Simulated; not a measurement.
# Al3Pd2: the cost of one run

Method: DFT PBE, scalar-relativistic, plane waves, PAW.

**1. The starting structure**

Symmetry: Pn-3m, No. 224, cubic system. The conventional cell has a = 5.544 Å, b = 5.544 Å, c = 5.544 Å, α = 90.00°, β = 90.00°, γ = 90.00°. Al (site symmetry -42m) has 4 Pd at 2.40 Å as nearest neighbours. Pd (site symmetry -3m) is surrounded by 6 Al at 2.40 Å.

Structure file:

```cif
data_structure
_symmetry_space_group_name_H-M 'Pn-3m:1'
_symmetry_Int_Tables_number 224
_cell_length_a 5.5443
_cell_length_b 5.5443
_cell_length_c 5.5443
_cell_angle_alpha 90.000
_cell_angle_beta 90.000
_cell_angle_gamma 90.000
_cell_volume 170.42
loop_
_atom_site_label
_atom_site_type_symbol
_atom_site_symmetry_multiplicity
_atom_site_Wyckoff_symbol
_atom_site_fract_x
_atom_site_fract_y
_atom_site_fract_z
_atom_site_occupancy
Al1 Al 6 d 0.00000 0.50000 0.50000 1
Pd1 Pd 4 b 0.25000 0.25000 0.25000 1
```

This is candidate A: Mg3P2 type (Pn-3m, No. 224).

(A quick probe on a coarse mesh, which set the mesh and smearing, is not shown.)

**3. A loose first relaxation (candidate A)**

The input, input.yaml:

```yaml
crystal:
  lattice:
    - [5.544261196, 0.0, 0.0]
    - [0.0, 5.544261196, 0.0]
    - [0.0, 0.0, 5.544261196]
  atoms:
    - { symbol: Al, position: [0.0, 0.5, 0.5] }
    - { symbol: Al, position: [0.0, 0.5, 0.0] }
    - { symbol: Al, position: [0.5, 0.0, 0.5] }
    - { symbol: Al, position: [0.0, 0.0, 0.5] }
    - { symbol: Al, position: [0.5, 0.0, 0.0] }
    - { symbol: Al, position: [0.5, 0.5, 0.0] }
    - { symbol: Pd, position: [0.25, 0.25, 0.25] }
    - { symbol: Pd, position: [0.25, 0.75, 0.75] }
    - { symbol: Pd, position: [0.75, 0.75, 0.25] }
    - { symbol: Pd, position: [0.75, 0.25, 0.75] }
basis:
  ecutwfc: 420
kpoints:
  mp_grid: { grid: [4, 4, 4] }
hamiltonian:
  xc: pbe
scf:
  occupations: { method: gaussian, width: 0.1 }
  lower_state_search: "off"
output:
  forces: true
  stress: true
  eigenvalues: true
relax:
  adjacent_minimum: "off"
  f_tol: 0.04
  max_steps: 70
  cell: { stress_tol: 0.4 }
```

On the command line:

```sh
> dft run input.yaml --threads 1 --pin off --max-ram 2560MiB --backend cpu --events-out ev --progress --plain --runs-dir out
```

What time and memory should one allow on 1 thread of Intel Xeon Platinum 8259CL at 2.50GHz (Skylake/Cascade Lake), shared host?

About 43 s, with a peak of 0.5 GiB.
